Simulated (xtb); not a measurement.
**GFN-FF (ALPB ethanol) run of B2NH3F (SMILES B[N]BF)**

We compute a geometry optimisation of B2NH3F. 

The calculation is run with xtb 6.7.1.

4 further runs of the same task are left out: 3 that didn't finish, 1 set aside as unsound or not needed.

### Step 1. The structure to begin with

B2NH3F has 7 atoms, charge 0, and is taken as a doublet. As SMILES, `B[N]BF`. Geometry: relaxed at GFN2-xTB. This is one conformer, not always the lowest. The run starts from this shape.

Bond lengths: B1–N2 1.323 Å, N2–B3 1.366 Å, B3–F4 1.331 Å, B1–H5 1.178 Å, B1–H6 1.179 Å, B3–H7 1.182 Å. Angles: B1–N2–B3 172.9°, N2–B3–F4 121.7°, N2–B1–H5 122.8°, N2–B1–H6 120.9°, N2–B3–H7 121.7°, F4–B3–H7 116.6°, H5–B1–H6 116.3°.

### Step 2. A geometry optimisation at GFN-FF (ALPB ethanol)

File coord:

```
$coord
     -1.574878855002      1.989371383177     -0.272668582522  b
     -0.067878962397      0.037737830709      0.138762589331  n
      1.596459527345     -1.931848119944      0.265374239681  b
      1.016181326256     -4.078425819429      1.442144492008  f
     -1.596780780786      3.113739530068     -2.194444462222  h
     -2.991247482670      2.692406193322      1.296748963979  h
      3.618145227253     -1.822962100643     -0.675936137517  h
$end
```

Launch:

```
xtb coord --pop -o vtight --alpb ethanol --chrg 0 -u 1 --gff > out.txt 2> xtb.err
```

Standard output:

```text
* xtb version 6.7.1
   ID    Z sym.   atoms
    1    5 b      1, 3
    2    7 n      2
    3    9 f      4
    4    1 h      5-7

           -------------------------------------------------
          |                Calculation Setup                |
           -------------------------------------------------

          program call               : xtb coord --pop -o vtight --alpb ethanol --chrg 0 -u 1 --gff
          coordinate file            : coord
          omp threads                :                     1

          ==================== Thresholds ====================
          CN  :   150.00000
          rep :   500.00000
          disp:  2500.00000
          HB1 :   250.00000
          HB2 :   450.00000

          Pauling EN used:
          Z : 1  EN :  2.20
          Z : 5  EN :  2.04
          Z : 7  EN :  3.04
          Z : 9  EN :  3.98
          electric field strengths (au): 0.000

           -------------------------------------------------
          |           Force Field Initialization            |
           -------------------------------------------------

          distances ...
          ----------------------------------------
          generating topology and atomic info file ...
          pair mat ...
          computing topology distances matrix with Floyd-Warshall algo ...
          making topology EEQ charges ...
          #fragments for EEQ constrain: 1
          ----------------------------------------
          generating topology and atomic info file ...
          pair mat ...
          computing topology distances matrix with Floyd-Warshall algo ...
          making topology EEQ charges ...
          #fragments for EEQ constrain: 1
          rings ...
          # BATM   16
          # H in HB   3

  atom   neighbors  erfCN metchar sp-hybrid imet pi  qest     coordinates
    1  b       3    2.76   0.03         2    0    1   0.074   -1.574879    1.989371   -0.272669
    2  n       2    1.93   0.00         1    0    1  -0.207   -0.067879    0.037738    0.138763
    3  b       3    2.77   0.02         2    0    1   0.221    1.596460   -1.931848    0.265374
    4  f       1    0.98   0.00         0    0    1  -0.281    1.016181   -4.078426    1.442144
    5  h       1    0.96   0.01         0    0    0   0.067   -1.596781    3.113740   -2.194444
    6  h       1    0.96   0.01         0    0    0   0.067   -2.991247    2.692406    1.296749
    7  h       1    0.96   0.01         0    0    0   0.059    3.618145   -1.822962   -0.675936

          #atoms :   7
          #bonds :   6
          #angl  :   7
          #tors  :   2
          #nmol  :   1
          #optfrag :   1
           -------------------------------------------------
          |                   G F N - F F                   |
          |          A general generic force-field          |
          |                  Version 1.0.3                  |
           -------------------------------------------------
      * Solvation model:               ALPB
        Solvent                        ethanol
        Parameter file                 internal GFN-FF/ALPB
        Dielectric constant                2.5300E+01
        Reference state                gsolv [1 M gas/solution]
        Free energy shift                  3.4357E-03 Eh       2.1560E+00 kcal/mol
        Temperature                        2.9815E+02 K
        Density                            7.8930E-01 kg/L
        Solvent mass                       4.6070E+01 g/mol
        Interaction kernel             P16
        Born radius scaling (c1)           1.7520E+00
        Born radii integrator          GBOBC
        Born offset                        0.0000E+00 a0       0.0000E+00 AA
        H-bond correction              true
        Ion screening                  false
        Surface tension                    1.0000E-05 Eh       1.5569E+01 dyn/cm
        Grid points                               230 per atom
          Number of HB bonds (bound hydrogen)     3
          Number of HB bonds (unbound hydrogen)   0
          Number of XB bonds                      0

 E+G (total)                   0 d,  0 h,  0 min,  0.000 sec
 distance/D3 list               ...        0 min,  0.000 sec (  0.604%)
 non bonded repulsion           ...        0 min,  0.000 sec (  3.516%)
 dCN                            ...        0 min,  0.000 sec (  2.163%)
 EEQ energy and q               ...        0 min,  0.000 sec ( 10.272%)
 D3                             ...        0 min,  0.000 sec (  4.582%)
 EEQ gradient                   ...        0 min,  0.000 sec (  7.386%)
 bonds                          ...        0 min,  0.000 sec (  5.548%)
 bend and torsion               ...        0 min,  0.000 sec (  5.330%)
 bonded ATM                     ...        0 min,  0.000 sec (  1.889%)
 HB/XB (incl list setup)        ...        0 min,  0.000 sec ( 11.428%)
 GBSA                           ...        0 min,  0.000 sec ( 46.066%)

[... 3 lines left out ...]
         :: total energy              -0.753207829790 Eh    ::
[... 43 lines left out ...]
          :   grad. convergence          0.2000000E-03 Eh/α :
[... 29 lines left out ...]
 * total energy  :    -0.7559753 Eh     change       -0.2767519E-02 Eh
[... 17 lines left out ...]
 * total energy  :    -0.7580661 Eh     change       -0.1441371E-03 Eh
[... 17 lines left out ...]
 * total energy  :    -0.7573800 Eh     change        0.8167356E-03 Eh
[... 17 lines left out ...]
 * total energy  :    -0.7584324 Eh     change       -0.5341270E-04 Eh
[... 17 lines left out ...]
 * total energy  :    -0.7585199 Eh     change       -0.1794584E-04 Eh
[... 17 lines left out ...]
 * total energy  :    -0.7585908 Eh     change       -0.4692649E-03 Eh
[... 17 lines left out ...]
 * total energy  :    -0.7586403 Eh     change       -0.2782507E-04 Eh
[... 17 lines left out ...]
 * total energy  :    -0.7586801 Eh     change       -0.2165839E-04 Eh
[... 17 lines left out ...]
 * total energy  :    -0.7587142 Eh     change       -0.2032056E-04 Eh
[... 17 lines left out ...]
 * total energy  :    -0.7587668 Eh     change       -0.1706876E-04 Eh
[... 28 lines left out ...]
 * total energy  :    -0.7588132 Eh     change       -0.2058530E-04 Eh
[... 17 lines left out ...]
 * total energy  :    -0.7588719 Eh     change       -0.1207500E-04 Eh
[... 17 lines left out ...]
 * total energy  :    -0.7588889 Eh     change       -0.9264458E-05 Eh
[... 17 lines left out ...]
 * total energy  :    -0.7589002 Eh     change       -0.3391092E-05 Eh
[... 17 lines left out ...]
 * total energy  :    -0.7589029 Eh     change       -0.9628711E-06 Eh
[... 17 lines left out ...]
 * total energy  :    -0.7589047 Eh     change       -0.8472269E-06 Eh
[... 17 lines left out ...]
 * total energy  :    -0.7589066 Eh     change       -0.1025140E-05 Eh
[... 17 lines left out ...]
 * total energy  :    -0.7589092 Eh     change       -0.1353249E-05 Eh
[... 17 lines left out ...]
 * total energy  :    -0.7589103 Eh     change       -0.4043923E-06 Eh
[... 17 lines left out ...]
 * total energy  :    -0.7589145 Eh     change       -0.1596809E-05 Eh
[... 17 lines left out ...]
 * total energy  :    -0.7589169 Eh     change        0.1934582E-06 Eh
[... 28 lines left out ...]
 * total energy  :    -0.7589229 Eh     change       -0.9244699E-06 Eh
[... 17 lines left out ...]
 * total energy  :    -0.7589249 Eh     change       -0.1014195E-05 Eh
[... 17 lines left out ...]
 * total energy  :    -0.7589321 Eh     change       -0.5735405E-05 Eh
[... 17 lines left out ...]
 * total energy  :    -0.7589369 Eh     change       -0.3738796E-05 Eh
[... 17 lines left out ...]
 * total energy  :    -0.7589417 Eh     change       -0.2570787E-05 Eh
[... 17 lines left out ...]
 * total energy  :    -0.7589465 Eh     change       -0.2186414E-05 Eh
[... 17 lines left out ...]
 * total energy  :    -0.7589502 Eh     change       -0.2012004E-05 Eh
[... 17 lines left out ...]
 * total energy  :    -0.7589567 Eh     change       -0.3318670E-05 Eh
[... 17 lines left out ...]
 * total energy  :    -0.7589654 Eh     change       -0.6076413E-05 Eh
[... 17 lines left out ...]
 * total energy  :    -0.7589709 Eh     change       -0.1934015E-05 Eh
[... 17 lines left out ...]
 * total energy  :    -0.7589760 Eh     change       -0.2216754E-05 Eh
[... 17 lines left out ...]
 * total energy  :    -0.7589830 Eh     change       -0.3310903E-05 Eh
[... 28 lines left out ...]
 * total energy  :    -0.7589900 Eh     change       -0.3893971E-05 Eh
[... 17 lines left out ...]
 * total energy  :    -0.7589931 Eh     change       -0.1166139E-05 Eh
[... 17 lines left out ...]
 * total energy  :    -0.7589958 Eh     change       -0.1290221E-05 Eh
[... 17 lines left out ...]
 * total energy  :    -0.7589987 Eh     change       -0.1631917E-05 Eh
[... 17 lines left out ...]
 * total energy  :    -0.7590030 Eh     change       -0.2234129E-05 Eh
[... 17 lines left out ...]
 * total energy  :    -0.7590080 Eh     change       -0.2614175E-05 Eh
[... 17 lines left out ...]
 * total energy  :    -0.7590146 Eh     change       -0.3612215E-05 Eh
[... 17 lines left out ...]
 * total energy  :    -0.7590179 Eh     change       -0.1730958E-05 Eh
[... 17 lines left out ...]
 * total energy  :    -0.7590231 Eh     change       -0.1248963E-05 Eh
[... 17 lines left out ...]
 * total energy  :    -0.7590239 Eh     change       -0.1997377E-06 Eh
[... 17 lines left out ...]
 * total energy  :    -0.7590241 Eh     change       -0.2829035E-07 Eh
[... 4 lines left out ...]
   *** GEOMETRY OPTIMIZATION CONVERGED AFTER 88 ITERATIONS ***

------------------------------------------------------------------------
 total energy gain   :        -0.0058163 Eh       -3.6498 kcal/mol
 total RMSD          :         1.0374885 a0        0.5490 Å
 total power (kW/mol):        -0.1735299 (step)-1131.3628 (real)
------------------------------------------------------------------------

 ANCopt (total)                0 d,  0 h,  0 min,  0.014 sec
 optimizer setup                ...        0 min,  0.000 sec (  0.459%)
 model hessian                  ...        0 min,  0.000 sec (  1.132%)
 ANC generation                 ...        0 min,  0.000 sec (  2.362%)
 coordinate transformation      ...        0 min,  0.000 sec (  1.646%)
 single point calculation       ...        0 min,  0.007 sec ( 49.800%)
 optimization log               ...        0 min,  0.002 sec ( 14.794%)
 hessian update                 ...        0 min,  0.000 sec (  1.672%)
 rational function              ...        0 min,  0.002 sec ( 15.624%)

================
 final structure:
================
$coord
       -1.75073178293147        1.82113344463822       -0.70317400375565      b
        0.43637405281711        0.33054261482769       -0.66128597847485      n
        1.80917418488827       -1.69999534407150        0.37692201614070      b
        0.89858683858239       -3.10879817880577        2.25987212307284      f
       -1.44661262285780        3.95948204500242       -1.19765486760036      h
       -3.22582891012536        1.38491609527124        0.89194775786159      h
        3.27903823962889       -2.68726177960018       -0.96664594450624      h
$eht charge=0 unpaired=1
$end

 Bond Distances (Angstroems)
 ---------------------------
B1-N2=1.4008         B1-H5=1.1725         B1-H6=1.1727         N2-B1=1.4008         N2-B3=1.4086         B3-N2=1.4086
B3-F4=1.3345         B3-H7=1.1762         F4-B3=1.3345         H5-B1=1.1725         H6-B1=1.1727         H7-B3=1.1762
 B  H  Rav=1.1738 sigma=0.0017  Rmin=1.1725  Rmax=1.1762     3
 N  B  Rav=1.4047 sigma=0.0039  Rmin=1.4008  Rmax=1.4086     2
 F  B  Rav=1.3345 sigma=0.0000  Rmin=1.3345  Rmax=1.3345     1

 selected bond angles (degree)
 --------------------
H5-B1-N2=115.69                H6-B1-N2=115.32                H6-B1-H5=116.23                B3-N2-B1=149.52
F4-B3-N2=122.08                H7-B3-N2=116.37                H7-B3-F4=116.23

 selected dihedral angles (degree)
 ---------------------------------
B3-N2-B1-H5=145.97            B3-N2-B1-H6=  5.59            F4-B3-N2-B1=359.55            H7-B3-N2-B1=152.80
           -------------------------------------------------
          |                Final Singlepoint                |
           -------------------------------------------------
         :::::::::::::::::::::::::::::::::::::::::::::::::::::
         ::                     SUMMARY                     ::
         :::::::::::::::::::::::::::::::::::::::::::::::::::::
         :: total energy              -0.759024105410 Eh    ::
         :: total w/o Gsolv           -0.751734758908 Eh    ::
         :: w/o Gsasa/hb/shift        -0.754207996740 Eh    ::
         :: gradient norm              0.000114786850 Eh/a0 ::
         ::.................................................::
         :: bond energy               -0.733483210544 Eh    ::
         :: angle energy               0.001178578964 Eh    ::
         :: torsion energy             0.000067647058 Eh    ::
         :: repulsion energy           0.025295159223 Eh    ::
         :: electrostat energy        -0.043039567658 Eh    ::
         :: dispersion energy         -0.001814682650 Eh    ::
         :: HB energy                  0.000000000000 Eh    ::
         :: XB energy                  0.000000000000 Eh    ::
         :: bonded atm energy          0.000061316699 Eh    ::
         :: external energy            0.000000000000 Eh    ::
         :: -> Gsolv                  -0.007289346502 Eh    ::
         ::    -> Gborn               -0.002473237832 Eh    ::
         ::    -> Gsasa               -0.007776549714 Eh    ::
         ::    -> Ghb                 -0.000475307033 Eh    ::
         ::    -> Gshift               0.003435748078 Eh    ::
         :: add. restraining           0.000000000000 Eh    ::
         :: total charge              -0.000000000000 e     ::
         :::::::::::::::::::::::::::::::::::::::::::::::::::::

           -------------------------------------------------
          |                Property Printout                |
           -------------------------------------------------

molecular dipole:
                 x           y           z       tot (Debye)
 q only:       -0.272       0.913      -0.609       2.874
           -------------------------------------------------
          |                Geometry Summary                 |
           -------------------------------------------------

      molecular mass/u    :       57.6509847
   center of mass at/Å    :        0.2057123      -0.4630293       0.2649233
  moments of inertia/u·Å² :        0.1759814E+02   0.1041834E+03   0.1208026E+03
rotational constants/cm⁻¹ :        0.9579214E+00   0.1618072E+00   0.1395470E+00

 * 6 selected distances

     #   Z          #   Z                                           value/Å
     1   5          2   7                                         1.4007760
     2   7          3   5                                         1.4085999 (max)
     3   5          4   9                                         1.3344709
     1   5          5   1                                         1.1725229 (min)
     1   5          6   1                                         1.1726514
     3   5          7   1                                         1.1761993

 * 3 distinct bonds (by element types)

   Z      Z             #   av. dist./Å        max./Å        min./Å
   1 H    5 B           3     1.1737912     1.1761993     1.1725229
   5 B    7 N           2     1.4046880     1.4085999     1.4007760
   5 B    9 F           1     1.3344709     1.3344709     1.3344709

optimized geometry written to: xtbopt.coord

           -------------------------------------------------
          | TOTAL ENERGY               -0.759024105410 Eh   |
          | GRADIENT NORM               0.000114786850 Eh/α |
           -------------------------------------------------
########################################################################
[WARNING] Runtime exception occurred
-1- gfnff_setup: Could not read topology file.
########################################################################

------------------------------------------------------------------------
------------------------------------------------------------------------
 total:
 * wall-time:     0 d,  0 h,  0 min,  0.017 sec
 *  cpu-time:     0 d,  0 h,  0 min,  0.017 sec
 * ratio c/w:     0.997 speedup
 SCF:
 * wall-time:     0 d,  0 h,  0 min,  0.000 sec
 *  cpu-time:     0 d,  0 h,  0 min,  0.000 sec
 * ratio c/w:     0.999 speedup
 ANC optimizer:
 * wall-time:     0 d,  0 h,  0 min,  0.014 sec
 *  cpu-time:     0 d,  0 h,  0 min,  0.014 sec
 * ratio c/w:     0.996 speedup
```

Standard error:

```text
normal termination of xtb
```

Wall time 0.03 s (1 thread of Arm Neoverse V1, shared host).

Steps, from the record of the run:

```csv
step,energy from the first frame kept (eV)
0,0.0000
4,-0.1358
8,-0.1441
12,-0.1471
16,-0.1493
20,-0.1520
24,-0.1543
28,-0.1549
32,-0.1550
36,-0.1552
40,-0.1554
44,-0.1555
48,-0.1558
52,-0.1561
56,-0.1563
60,-0.1568
64,-0.1571
68,-0.1574
72,-0.1575
76,-0.1578
80,-0.1581
84,-0.1583
87,-0.1583
```

After the run. Bond lengths: B1–N2 1.401 Å, N2–B3 1.409 Å, B3–F4 1.334 Å, B1–H5 1.173 Å, B1–H6 1.173 Å, B3–H7 1.176 Å. Angles: B1–N2–B3 149.5°, N2–B3–F4 122.1°, N2–B1–H5 115.7°, N2–B1–H6 115.3°, N2–B3–H7 116.4°, F4–B3–H7 116.2°, H5–B1–H6 116.2°.

### Step 3. Summary of results

At GFN-FF (ALPB ethanol):

```
                           quantity         value
     steric energy (arbitrary zero)   -0.75902 Eh
dipole moment (from atomic charges)        2.87 D
                  dispersion energy  -4.76 kJ/mol
         solvent term in the energy  -19.1 kJ/mol
```

At the final geometry: Bond lengths: B1–N2 1.401 Å, N2–B3 1.409 Å, B3–F4 1.334 Å, B1–H5 1.173 Å, B1–H6 1.173 Å, B3–H7 1.176 Å. Angles: B1–N2–B3 149.5°, N2–B3–F4 122.1°, N2–B1–H5 115.7°, N2–B1–H6 115.3°, N2–B3–H7 116.4°, F4–B3–H7 116.2°, H5–B1–H6 116.2°. The optimisation took 88 steps and changed the energy by -0.158 eV.
